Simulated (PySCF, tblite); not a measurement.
# C3H8GaN: infrared bands, NMR shifts, spin-spin couplings, electronic excitations and core binding energies in gas and solvents, part 2 of 3

tblite 0.8.0 and PySCF 2.14.0. Atoms count from 0. Earlier steps stand in the parts before.

## Step 6: Indirect couplings: B3LYP/pcSseg-1+pcJ-1

What the job is given:

```
{"job": {"kind": "j", "xc": "B3LYP", "basis": "pcJ-1"}, "charge": 0, "multiplicity": 1}
C      2.890120    -0.779541    -0.007508
C      1.571209    -0.226345     0.214933
N      0.522735     0.216054     0.393983
Ga    -1.425305     1.085538     0.752701
C     -2.502603    -0.046886    -0.471437
H      2.806101    -1.817426    -0.359963
H      3.422196    -0.184445    -0.763299
H      3.463033    -0.764675     0.930694
H     -1.057151     2.556493     0.295499
H     -1.480968     0.789756     2.307413
H     -2.172990     0.054401    -1.517318
H     -3.559941     0.262227    -0.428925
H     -2.459442    -1.111193    -0.192300
```

Method: B3LYP/pcJ-1 Ga:pcSseg-1 indirect spin-spin coupling, non-relativistic, gas phase.

The log of the run:

```text
coarse grid: 47856 points
cycle   1  E = -2098.4597614380  dE = -3.622e-01  |g| = 1.114e+00  |ddm| = 2.958e+00
cycle   2  E = -2098.2436211615  dE =  2.161e-01  |g| = 1.546e+00  |ddm| = 1.301e+00
cycle   3  E = -2098.5545553748  dE = -3.109e-01  |g| = 4.487e-01  |ddm| = 9.347e-01
cycle   4  E = -2098.5935961301  dE = -3.904e-02  |g| = 1.030e-01  |ddm| = 2.621e-01
cycle   5  E = -2098.5954813389  dE = -1.885e-03  |g| = 1.573e-02  |ddm| = 7.238e-02
cycle   6  E = -2098.5955440934  dE = -6.275e-05  |g| = 5.221e-03  |ddm| = 1.597e-02
cycle   7  E = -2098.5955499085  dE = -5.815e-06  |g| = 8.966e-04  |ddm| = 4.341e-03
final grid: 100888 points
cycle   8  E = -2098.5955072610  dE =  6.598e-08  |g| = 1.167e-03  |ddm| = 1.700e-03
cycle   9  E = -2098.5955068268  dE =  4.342e-07  |g| = 1.927e-03  |ddm| = 2.021e-03
cycle  10  E = -2098.5955074797  dE = -6.529e-07  |g| = 4.746e-04  |ddm| = 1.252e-03
cycle  11  E = -2098.5955075263  dE = -4.658e-08  |g| = 5.073e-05  |ddm| = 2.548e-04
cycle  12  E = -2098.5955075268  dE = -5.430e-10  |g| = 5.781e-06  |ddm| = 3.983e-05
converged SCF energy = -2098.5955075268

Indirect spin-spin couplings (Hz)
  i      j    bonds     total        FC       PSO       DSO        SD
  0 C    1 C    1     70.630    72.393    -1.962     0.199         -
  0 C    2 N    2      1.830     1.534     0.350     0.060    -0.114
  0 C    4 C    4     -0.200    -0.190     0.022    -0.032         -
  0 C    5 H    1    144.280   142.701     1.043     0.536         -
  0 C    6 H    1    144.495   142.919     1.040     0.536         -
  0 C    7 H    1    144.293   142.716     1.041     0.536         -
  0 C    8 H    4     -0.476    -0.436     0.121    -0.160         -
  0 C    9 H    4     -0.472    -0.431     0.122    -0.163         -
  1 C    2 N    1    -33.527   -24.807    -1.583    -0.040    -7.098
  1 C    4 C    3      1.124     1.173     0.002    -0.051         -
  1 C    5 H    2    -10.171   -10.112     0.051    -0.110         -
  1 C    6 H    2    -10.136   -10.076     0.049    -0.109         -
  1 C    7 H    2    -10.162   -10.103     0.050    -0.108         -
  1 C    8 H    3      3.207     3.152     0.329    -0.274         -
  1 C    9 H    3      3.219     3.163     0.336    -0.279         -
  1 C   10 H    4     -0.167    -0.154     0.069    -0.083         -
  1 C   11 H    4      0.992     1.058     0.299    -0.365         -
  1 C   12 H    4     -0.168    -0.155     0.073    -0.086         -
  2 N    4 C    2     -1.996    -2.066     0.038    -0.004     0.035
  2 N    5 H    3     -2.339    -2.165    -0.377     0.165     0.038
  2 N    6 H    3     -2.349    -2.176    -0.374     0.165     0.037
  2 N    7 H    3     -2.345    -2.172    -0.373     0.165     0.036
  2 N    8 H    2     -5.607    -5.616     0.042     0.003    -0.036
  2 N    9 H    2     -5.592    -5.603     0.042     0.005    -0.037
  2 N   10 H    3     -0.116    -0.097     0.023    -0.057     0.015
  2 N   11 H    3     -4.436    -4.490    -0.094     0.166    -0.018
  2 N   12 H    3     -0.099    -0.082     0.023    -0.055     0.015
  4 C    5 H    5      0.810     0.816     0.043    -0.049         -
  4 C    7 H    5      0.520     0.570     0.126    -0.176         -
  4 C    8 H    2     14.885    15.567     0.075    -0.757         -
  4 C    9 H    2     14.879    15.563     0.076    -0.760         -
  4 C   10 H    1    131.118   128.405     1.840     0.873         -
  4 C   11 H    1    128.021   125.248     1.909     0.863         -
  4 C   12 H    1    131.377   128.669     1.836     0.872         -
  5 H    6 H    2    -18.374   -18.443     2.940    -2.871         -
  5 H    7 H    2    -18.466   -18.535     2.932    -2.864         -
  5 H    8 H    5      1.262     1.525     0.605    -0.868         -
  6 H    7 H    2    -18.400   -18.468     2.938    -2.870         -
  6 H    8 H    5      2.217     2.226     0.203    -0.212         -
  6 H    9 H    5      1.258     1.527     0.593    -0.862         -
  6 H   11 H    6     -0.242    -0.037     0.568    -0.773         -
  7 H    9 H    5      2.158     2.172     0.201    -0.214         -
  7 H   10 H    6     -0.167    -0.068     0.514    -0.612         -
  8 H    9 H    2     23.231    27.062     1.048    -4.879         -
  8 H   10 H    3     -0.464     0.198     0.229    -0.890         -
  8 H   11 H    3     -2.424    -1.245     0.602    -1.781         -
  8 H   12 H    3      6.565     8.838     1.428    -3.701         -
  9 H   10 H    3      6.486     8.767     1.427    -3.708         -
  9 H   11 H    3     -2.452    -1.260     0.609    -1.801         -
  9 H   12 H    3     -0.470     0.196     0.233    -0.899         -
 10 H   11 H    2    -13.874   -14.925     2.916    -1.865         -
 10 H   12 H    2    -11.413   -12.453     2.978    -1.937         -
 11 H   12 H    2    -13.830   -14.879     2.922    -1.873         -
```

It took 77 s on 1 thread of Arm Neoverse N1, shared host; peak memory 1 GiB.


```
   pair  bonds  J (Hz)  Fermi contact (Hz)
  C0–H5      1   144.4               142.8
 C4–H10      1   130.2               127.4
  C0–C1      1    70.6                72.4
  C1–N2      1   -33.5               -24.8
  H8–H9      2    23.2                27.1
  H5–H6      2   -18.4               -18.5
  C4–H8      2    14.9                15.6
H10–H11      2   -13.0               -14.1
  C1–H5      2   -10.2               -10.1
  N2–H8      2    -5.6                -5.6
  N2–C4      2    -2.0                -2.1
  C0–N2      2     1.8                 1.5
  C1–H8      3     3.2                 3.2
  N2–H5      3    -2.3                -2.2
 N2–H10      3    -1.6                -1.6
 H8–H10      3     1.2                 2.6
  C1–C4      3     1.1                 1.2
```

The spin-dipole term was solved for some atoms only; pairs without it lack that part.

The response was solved for the nuclei of C, H, N alone, so couplings that need other nuclei can be missing.

Quadrupole couplings from the field gradients of the same density:

```
atom  isotope  eQq/h (MHz)     η
 Ga3     69Ga        124.4  0.05
  N2      14N       -3.138  0.00
```

Joined with the shifts from before (PBE0/pcSseg-1, unscaled), the couplings predict the line list below for 600 MHz. Couplings to quadrupolar nuclei are left out.

1H NMR δ 4.40 (br, 2H), 2.10 (s, 3H), -0.35 (s, 3H).

## Step 7: TDDFT and polarisability: CAM-B3LYP/def2-SVPD

The job, as its differences from that of step 6:

```diff
@@ -1,2 +1,2 @@
-{"job": {"kind": "j", "xc": "B3LYP", "basis": "pcJ-1"}, "charge": 0, "multiplicity": 1}
+{"job": {"kind": "uv", "xc": "CAM-B3LYP", "basis": "def2-SVPD", "ip": true, "dynamic": false}, "charge": 0, "multiplicity": 1}
 C      2.890120    -0.779541    -0.007508
```

Level: TDDFT CAM-B3LYP/def2-SVPD, vertical, gas phase, core orbitals frozen in the response.

The log of the run:

```text
coarse grid: 47856 points
cycle   1  E = -2098.2893828703  dE = -2.859e-01  |g| = 6.390e-01  |ddm| = 5.032e+00
cycle   2  E = -2098.2160638859  dE =  7.332e-02  |g| = 9.241e-01  |ddm| = 1.438e+00
cycle   3  E = -2098.3672950049  dE = -1.512e-01  |g| = 1.542e-01  |ddm| = 9.331e-01
cycle   4  E = -2098.3715123093  dE = -4.217e-03  |g| = 5.098e-02  |ddm| = 1.736e-01
cycle   5  E = -2098.3719987852  dE = -4.865e-04  |g| = 6.733e-03  |ddm| = 6.963e-02
cycle   6  E = -2098.3720075329  dE = -8.748e-06  |g| = 2.585e-03  |ddm| = 1.266e-02
final grid: 100888 points
cycle   7  E = -2098.3719724126  dE = -2.077e-07  |g| = 2.641e-03  |ddm| = 7.811e-03
cycle   8  E = -2098.3719722083  dE =  2.044e-07  |g| = 2.929e-03  |ddm| = 6.107e-03
cycle   9  E = -2098.3719738465  dE = -1.638e-06  |g| = 3.593e-04  |ddm| = 3.268e-03
cycle  10  E = -2098.3719738738  dE = -2.725e-08  |g| = 5.682e-05  |ddm| = 3.094e-04
cycle  11  E = -2098.3719738745  dE = -6.721e-10  |g| = 2.315e-05  |ddm| = 1.127e-04
converged SCF energy = -2098.3719738745

Static polarisability (au): isotropic 77.871, principal 66.404 72.831 94.378

Singlet excitations
state   eV       nm        f      main configurations
  1   6.2875    197.2   0.00047   H->L+2 0.71, H-1->L+1 0.23
  2   6.3038    196.7   0.04542   H->L+1 0.77, H-1->L+2 0.13
  3   6.3233    196.1   0.00704   H-1->L+1 0.69, H->L+2 0.24
  4   6.5368    189.7   0.13532   H-1->L+2 0.78
  5   6.6509    186.4   0.04010   H->L 0.68, H->L+4 0.14, H->L+1 0.08
  6   6.7196    184.5   0.03778   H-1->L 0.77, H-1->L+4 0.18
  7   6.9241    179.1   0.01865   H->L+3 0.48, H->L+4 0.35
  8   7.0934    174.8   0.00748   H-1->L+3 0.52, H-1->L+4 0.30
  9   7.5514    164.2   0.02732   H->L+5 0.25, H->L+3 0.23, H->L+6 0.17
 10   7.6915    161.2   0.12686   H-1->L+3 0.31, H-1->L+4 0.28, H-1->L 0.15

Triplet excitations (Tamm-Dancoff, eV): 5.8989 6.0999 6.1037 6.2646
Vertical ionisation energy (delta-SCF) = 9.1115 eV
```

It took 2.1 min on 1 thread of Arm Neoverse N1, shared host; peak memory 1 GiB.

Frontier orbitals and where they lie:

```
orbital      eV                        atoms
 HOMO−3  -11.65  C4 48 %, H10 20 %, H12 20 %
 HOMO−2  -11.23  C4 30 %, Ga3 18 %, H11 17 %
 HOMO−1   -8.43   Ga3 39 %, H9 26 %, H8 26 %
   HOMO   -8.27    C4 39 %, Ga3 26 %, H8 8 %
   LUMO    0.38    C0 36 %, C1 22 %, H5 10 %
 LUMO+1    0.65    N2 33 %, C1 31 %, C0 14 %
 LUMO+2    0.68    N2 34 %, C1 32 %, C0 15 %
```

With each of the 10 states as a Gaussian band of 0.4 eV half-width at 1/e, the curve within the window shown has maxima at 189 nm (ε 10,000), 162 nm (ε 6,200) L/(mol cm). Beyond the last state computed it falls off for lack of states. The curve at chosen wavelengths:

(nm, ε (L/mol/cm)): (155, 3259), (157, 4567), (160, 5974), (162, 6204), (165, 5508), (167, 4684), (170, 3635), (172, 3372), (175, 3842), (177, 4685), (180, 6453), (182, 7721), (185, 9307), (187, 9936), (190, 10047), (192, 9578), (195, 8258), (197, 7133), (200, 5364), (202, 4259), (205, 2848), (207, 2103), (210, 1270), (212, 880), (215, 485), (217, 317)

Ground-state properties from the same run:

```
           property  computed
  dipole moment (D)      7.52
polarisability (Å³)     11.54
 HOMO–LUMO gap (eV)      8.65
      −ε(HOMO) (eV)      8.27
```

## Step 8: Nuclear shieldings: wB97X-D/pcSseg-2

The job, as its differences from that of step 7:

```diff
@@ -1,2 +1,2 @@
-{"job": {"kind": "uv", "xc": "CAM-B3LYP", "basis": "def2-SVPD", "ip": true, "dynamic": false}, "charge": 0, "multiplicity": 1}
+{"job": {"kind": "nmr", "xc": "wB97X-D", "basis": "pcSseg-2", "pop": false}, "charge": 0, "multiplicity": 1}
 C      2.890120    -0.779541    -0.007508
```

Level: GIAO wB97X-D/pcSseg-2 NMR shielding, non-relativistic, gas phase.

The log of the run:

```text
coarse grid: 47856 points
cycle   1  E = -2098.7227744161  dE = -3.350e-01  |g| = 1.099e+00  |ddm| = 2.359e+00
cycle   2  E = -2098.6437411797  dE =  7.903e-02  |g| = 1.380e+00  |ddm| = 7.439e-01
cycle   3  E = -2098.8298966997  dE = -1.862e-01  |g| = 1.518e-01  |ddm| = 4.919e-01
cycle   4  E = -2098.8330967205  dE = -3.200e-03  |g| = 9.646e-02  |ddm| = 1.105e-01
cycle   5  E = -2098.8346453353  dE = -1.549e-03  |g| = 1.284e-02  |ddm| = 4.527e-02
cycle   6  E = -2098.8346746823  dE = -2.935e-05  |g| = 5.199e-03  |ddm| = 1.055e-02
cycle   7  E = -2098.8346820029  dE = -7.321e-06  |g| = 5.167e-04  |ddm| = 5.055e-03
final grid: 100888 points
cycle   8  E = -2098.8346001142  dE = -2.830e-06  |g| = 1.191e-03  |ddm| = 5.711e-03
cycle   9  E = -2098.8346000363  dE =  7.787e-08  |g| = 1.585e-03  |ddm| = 9.158e-04
cycle  10  E = -2098.8346002645  dE = -2.282e-07  |g| = 1.356e-04  |ddm| = 5.476e-04
cycle  11  E = -2098.8346002671  dE = -2.568e-09  |g| = 1.040e-04  |ddm| = 1.217e-04
cycle  12  E = -2098.8346002691  dE = -2.039e-09  |g| = 2.604e-05  |ddm| = 5.965e-05
cycle  13  E = -2098.8346002693  dE = -1.187e-10  |g| = 6.394e-06  |ddm| = 1.800e-05
converged SCF energy = -2098.8346002693

GIAO shielding tensors (ppm)
atom      isotropic    diamagn.    paramagn.     s11        s22        s33       span
  0 C      183.175     240.641     -57.465    175.164    175.210    199.153     23.989
  1 C       57.144     270.929    -213.785    -54.573    -54.115    280.119    334.692
  2 N        2.853     333.869    -331.016   -159.808   -156.234    324.600    484.408
  3 Ga    1445.663    2638.014   -1192.351   1365.500   1442.351   1529.138    163.638
  4 C      193.476     239.536     -46.059    187.275    191.197    201.957     14.683
  5 H       29.373      28.405       0.968     24.539     27.522     36.058     11.519
  6 H       29.359      27.516       1.844     24.581     27.356     36.142     11.561
  7 H       29.348      26.578       2.770     24.556     27.295     36.192     11.636
  8 H       26.975      28.969      -1.994     20.921     23.316     36.690     15.769
  9 H       26.977      28.868      -1.891     20.921     23.303     36.707     15.786
 10 H       31.682      30.337       1.345     27.297     29.171     38.577     11.281
 11 H       31.932      27.800       4.133     27.458     28.255     40.085     12.627
 12 H       31.676      30.194       1.482     27.292     29.140     38.595     11.302
```

Run time: 2 min. Hardware: 1 thread of Arm Neoverse N1, shared host; peak memory 1.5 GiB.

Key values: δ C1 127.3, C0 1.2, C4 -9.1, N2 257.2, H8 4.38, H5 2.00 ppm (means over like atoms).

## Step 9: X-ray photoelectron lines: SCAN, X2C

The job, as its differences from that of step 8:

```diff
@@ -1,2 +1,2 @@
-{"job": {"kind": "nmr", "xc": "wB97X-D", "basis": "pcSseg-2", "pop": false}, "charge": 0, "multiplicity": 1}
+{"job": {"kind": "xps"}, "charge": 0, "multiplicity": 1}
 C      2.890120    -0.779541    -0.007508
```

Method: delta-SCF UKS SCAN, pcX-2 on the ionised atom, pcseg-1 elsewhere, spin-free X2C.

The log of the run:

```text
ground state, core basis on atom 0 (C), 154 functions
  cycle   1  E = -2113.44302562  |g| = 5.58e-01
  cycle   2  E = -2113.24589654  |g| = 1.04e+00
  cycle   3  E = -2113.50185411  |g| = 3.33e-01
  cycle   4  E = -2113.52702601  |g| = 6.04e-02
  cycle   5  E = -2113.52801013  |g| = 1.73e-02
  cycle   6  E = -2113.52809300  |g| = 4.38e-03
  cycle   7  E = -2113.52809853  |g| = 1.23e-03
  cycle   8  E = -2113.52810065  |g| = 3.96e-04
  E(ground) = -2113.79308337 Eh
hole in C 1s of atom 0
  cycle   1  E = -2102.19659418  |g| = 1.50e+00
  cycle   2  E = -2093.98084226  |g| = 3.35e+00
  cycle   3  E = -2102.17085194  |g| = 9.51e-01
  cycle   4  E = -2102.42289111  |g| = 8.37e-01
  cycle   5  E = -2102.03182919  |g| = 9.60e-01
  cycle   6  E = -2102.74253684  |g| = 9.48e-02
  cycle   7  E = -2102.74551583  |g| = 5.46e-02
  cycle   8  E = -2102.74742626  |g| = 1.93e-02
  cycle   9  E = -2102.74766758  |g| = 5.07e-03
  cycle  10  E = -2102.74768803  |g| = 2.37e-03
  cycle  11  E = -2102.74769927  |g| = 1.22e-03
  cycle  12  E = -2102.74770479  |g| = 8.21e-04
  cycle  13  E = -2102.74770578  |g| = 3.77e-04
  E(ion) = -2103.01194698 Eh   <S^2> = 0.7690   hole on atom = 1.000   binding energy = 293.370 eV
ground state, core basis on atom 1 (C), 154 functions
  cycle   1  E = -2113.53269150  |g| = 6.02e-02
  cycle   2  E = -2113.53238945  |g| = 4.38e-02
  cycle   3  E = -2113.53206546  |g| = 5.79e-02
  cycle   4  E = -2113.53278774  |g| = 1.13e-02
  cycle   5  E = -2113.53281706  |g| = 4.27e-04
  cycle   6  E = -2113.53281665  |g| = 1.39e-04
  E(ground) = -2113.79993275 Eh
hole in C 1s of atom 1
  cycle   1  E = -2102.19220876  |g| = 1.50e+00
  cycle   2  E = -2097.75305420  |g| = 2.67e+00
  cycle   3  E = -2102.17002868  |g| = 9.70e-01
  cycle   4  E = -2102.42238392  |g| = 8.59e-01
  cycle   5  E = -2102.41597360  |g| = 7.11e-01
  cycle   6  E = -2102.74826544  |g| = 1.43e-01
  cycle   7  E = -2102.71501198  |g| = 2.41e-01
  cycle   8  E = -2102.76129641  |g| = 5.16e-02
  cycle   9  E = -2102.76366195  |g| = 1.01e-02
  cycle  10  E = -2102.76361655  |g| = 1.30e-02
  cycle  11  E = -2102.76380499  |g| = 3.16e-03
  cycle  12  E = -2102.76382748  |g| = 1.91e-03
  cycle  13  E = -2102.76383219  |g| = 8.62e-04
  cycle  14  E = -2102.76383334  |g| = 2.34e-04
  E(ion) = -2103.02925905 Eh   <S^2> = 0.9017   hole on atom = 1.000   binding energy = 293.085 eV
ground state, core basis on atom 2 (N), 154 functions
  cycle   1  E = -2113.54302347  |g| = 7.39e-02
  cycle   2  E = -2113.54262026  |g| = 4.83e-02
  cycle   3  E = -2113.54178782  |g| = 7.84e-02
  cycle   4  E = -2113.54309938  |g| = 7.18e-03
  cycle   5  E = -2113.54311168  |g| = 5.20e-04
  cycle   6  E = -2113.54311228  |g| = 1.29e-04
  E(ground) = -2113.80646272 Eh
hole in N 1s of atom 2
  cycle   1  E = -2097.90044311  |g| = 1.85e+00
  cycle   2  E = -2093.60038178  |g| = 2.66e+00
  cycle   3  E = -2097.81736967  |g| = 1.09e+00
  cycle   4  E = -2098.47550366  |g| = 5.71e-01
  cycle   5  E = -2098.58884375  |g| = 2.52e-01
  cycle   6  E = -2098.53747719  |g| = 2.93e-01
  cycle   7  E = -2098.61382906  |g| = 3.74e-02
  cycle   8  E = -2098.61482783  |g| = 1.71e-02
  cycle   9  E = -2098.61498673  |g| = 1.18e-02
  cycle  10  E = -2098.61518393  |g| = 4.67e-03
  cycle  11  E = -2098.61528304  |g| = 3.74e-03
  cycle  12  E = -2098.61534262  |g| = 2.96e-03
  cycle  13  E = -2098.61537665  |g| = 1.46e-03
  cycle  14  E = -2098.61538724  |g| = 1.11e-03
  cycle  15  E = -2098.61539026  |g| = 2.09e-04
  E(ion) = -2098.87845749 Eh   <S^2> = 0.8311   hole on atom = 1.000   binding energy = 406.212 eV
ground state, core basis on atom 4 (C), 154 functions
  cycle   1  E = -2113.52878030  |g| = 5.69e-02
  cycle   2  E = -2113.52870784  |g| = 2.38e-02
  cycle   3  E = -2113.52848208  |g| = 3.91e-02
  cycle   4  E = -2113.52881422  |g| = 1.13e-02
  cycle   5  E = -2113.52884485  |g| = 9.62e-04
  cycle   6  E = -2113.52884223  |g| = 1.31e-04
  E(ground) = -2113.79318696 Eh
hole in C 1s of atom 4
  cycle   1  E = -2102.33410439  |g| = 1.50e+00
  cycle   2  E = -2101.76652679  |g| = 1.74e+00
  cycle   3  E = -2102.87190588  |g| = 3.12e-01
  cycle   4  E = -2102.88060079  |g| = 2.60e-01
  cycle   5  E = -2102.90936376  |g| = 6.93e-02
  cycle   6  E = -2102.91141497  |g| = 8.64e-03
  cycle   7  E = -2102.91145140  |g| = 4.74e-03
  cycle   8  E = -2102.91146605  |g| = 1.33e-03
  cycle   9  E = -2102.91146641  |g| = 6.46e-04
  cycle  10  E = -2102.91146734  |g| = 2.90e-04
  E(ion) = -2103.17534731 Eh   <S^2> = 0.7680   hole on atom = 1.000   binding energy = 288.926 eV
```

Run time: 53 s. Hardware: 1 thread of Arm Neoverse N1, shared host; peak memory 0.58 GiB.

Binding energies by hole, beside the orbital energy of the ground state; the difference holds orbital relaxation and, for a density functional, its self-interaction error:

```
     hole  stands for                       environment          ΔSCF (eV)  −ε (eV)   ⟨S²⟩
C1s on C0          C0      methyl carbon α to a nitrile             293.37    276.0  0.769
C1s on C1          C1             nitrilium-type carbon  293.08 (doubtful)    276.2  0.902
N1s on N2          N2  donor nitrogen of a Lewis adduct             406.21    387.5  0.831
C1s on C4          C4        methyl carbon bonded to Ga             288.93    272.3  0.768
```

Doubtful: the ion did not converge, its hole moved, or its ⟨S²⟩ is well above 0.75.

[end of part 2 of 3]
